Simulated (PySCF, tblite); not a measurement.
**C₆H₉GeNS: geometry, infrared bands and NMR shifts**

Wanted: the infrared bands and NMR shifts of C₆H₉GeNS (`c1nsc[c]1[GeH]1[CH2]C[CH2]1`), by calculation.

The runs use tblite 0.8.0 and PySCF 2.14.0, with density-fitted response routines of our own; the level of theory stands in each step. All values are computed, except where a source is named. Atoms are numbered from 0 throughout.

### 1 The starting structure

18 atoms, charge 0, multiplicity 1; geometry from: force field or distance geometry start.

Bonds of the start (Å): C0–N1 1.35, N1–S2 1.65, S2–C3 1.67, C3–C4 1.40, C4–Ge5 1.92, Ge5–C6 1.93, C6–C7 1.52, C7–C8 1.53, C4–C0 1.42, C8–Ge5 1.93, C0–H9 1.08, C3–H10 1.08, Ge5–H11 1.55, C6–H12 1.12, C6–H13 1.11, C7–H14 1.12, C7–H15 1.12, C8–H16 1.11, C8–H17 1.12.

### 2 Optimising the geometry with GFN2-xTB

Job settings and geometry (Å):

```
{"job": {"kind": "relax", "xc": "GFN2-xTB", "basis": "xTB"}, "charge": 0, "multiplicity": 1}
C      2.853500    -0.497700     0.148300
N      3.857000     0.387100     0.333100
S      3.126400     1.857200     0.485400
C      1.516200     1.441400     0.295200
C      1.547200     0.056400     0.131200
Ge    -0.038200    -0.997200    -0.138900
C     -1.494700    -0.412200     0.987500
C     -2.288300     0.222500    -0.143100
C     -1.317700    -0.117600    -1.278000
H      3.024600    -1.554500     0.027300
H      0.646300     2.077900     0.321600
H      0.092400    -2.531700    -0.327800
H     -1.167600     0.335900     1.750000
H     -2.021000    -1.279200     1.444300
H     -2.406500     1.324200    -0.008100
H     -3.279500    -0.281700    -0.276200
H     -0.895900     0.800300    -1.746800
H     -1.763000    -0.824900    -2.016500
```

Command:

```sh
OMP_NUM_THREADS=1 python probes_run.py task.json out
```

The driver reads the jobs from task.json and runs them one after another.

**Question.** This job is followed by: GFN2-xTB harmonic vibrations, gas phase; GIAO PBE0/pcSseg-1 NMR shielding, non-relativistic, gas phase. What will the session give for the following? strongest single infrared mode (GFN2-xTB); zero-point energy (GFN2-xTB); ¹³C shifts against TMS (PBE0/pcSseg-1, means over atoms taken as alike); ¹H shifts against TMS (PBE0/pcSseg-1, means over atoms taken as alike); ¹⁵N shifts against NH3 (PBE0/pcSseg-1); ³³S shifts against CS2 (PBE0/pcSseg-1); ⁷³Ge shifts against GeMe4 (PBE0/pcSseg-1); surface potential, least and greatest.

The runs gave:

| quantity | value |
| --- | --- |
| strongest single infrared mode (GFN2-xTB) | 1848 cm⁻¹, 450 km/mol |
| zero-point energy (GFN2-xTB) | 82.3 kcal/mol |
| ¹³C shifts against TMS (PBE0/pcSseg-1, means over atoms taken as alike) | 163.5, 163.3, 137.1, 25.4, 24.2 ppm |
| ¹H shifts against TMS (PBE0/pcSseg-1, means over atoms taken as alike) | 8.90, 8.59, 5.81, 2.52, 2.42, 2.41, 2.11 ppm |
| ¹⁵N shifts against NH3 (PBE0/pcSseg-1) | 345.4 ppm |
| ³³S shifts against CS2 (PBE0/pcSseg-1) | 418 ppm |
| ⁷³Ge shifts against GeMe4 (PBE0/pcSseg-1) | -62 ppm |
| surface potential, least and greatest | -1.58 V and 1.33 V |

What this shows: The optimisation took 53 steps and gained 0.718 eV; among the close pairs (by a distance rule), Ge5–C8 changed most, from 1.926 to 1.999 Å. The lowest mode is imaginary (76i cm⁻¹), so the xTB geometry is not a minimum. The strongest single mode, at 1848 cm⁻¹, moves mainly H11. Unscaled tight-binding wavenumbers are off by several per cent, some by more. Its intensities can rank the bands wrongly. At PBE0/pcSseg-1: Shielding is most anisotropic at N1 (span 560 ppm, paramagnetic term -408 ppm). NICS(1)zz of -31 ppm above the planar ring from C0 marks a diatropic (aromatic) ring current. By nearest atom (PBE0/pcSseg-1), the HOMO sits on S2 17 %; C4, C6, C8 about 15 % each and the LUMO on C3 25 %; S2 21 %. Spin-orbit coupling is left out, which matters for shieldings and couplings at and beside the heavy atoms.

Wall-clock, with 18 atoms in the input: PBE0/pcSseg-1 NMR shielding in PySCF, 1.8 min, on one thread of Arm Neoverse N1. Time covers all that its run computed. The hosts were shared with other jobs, which can slow a run.
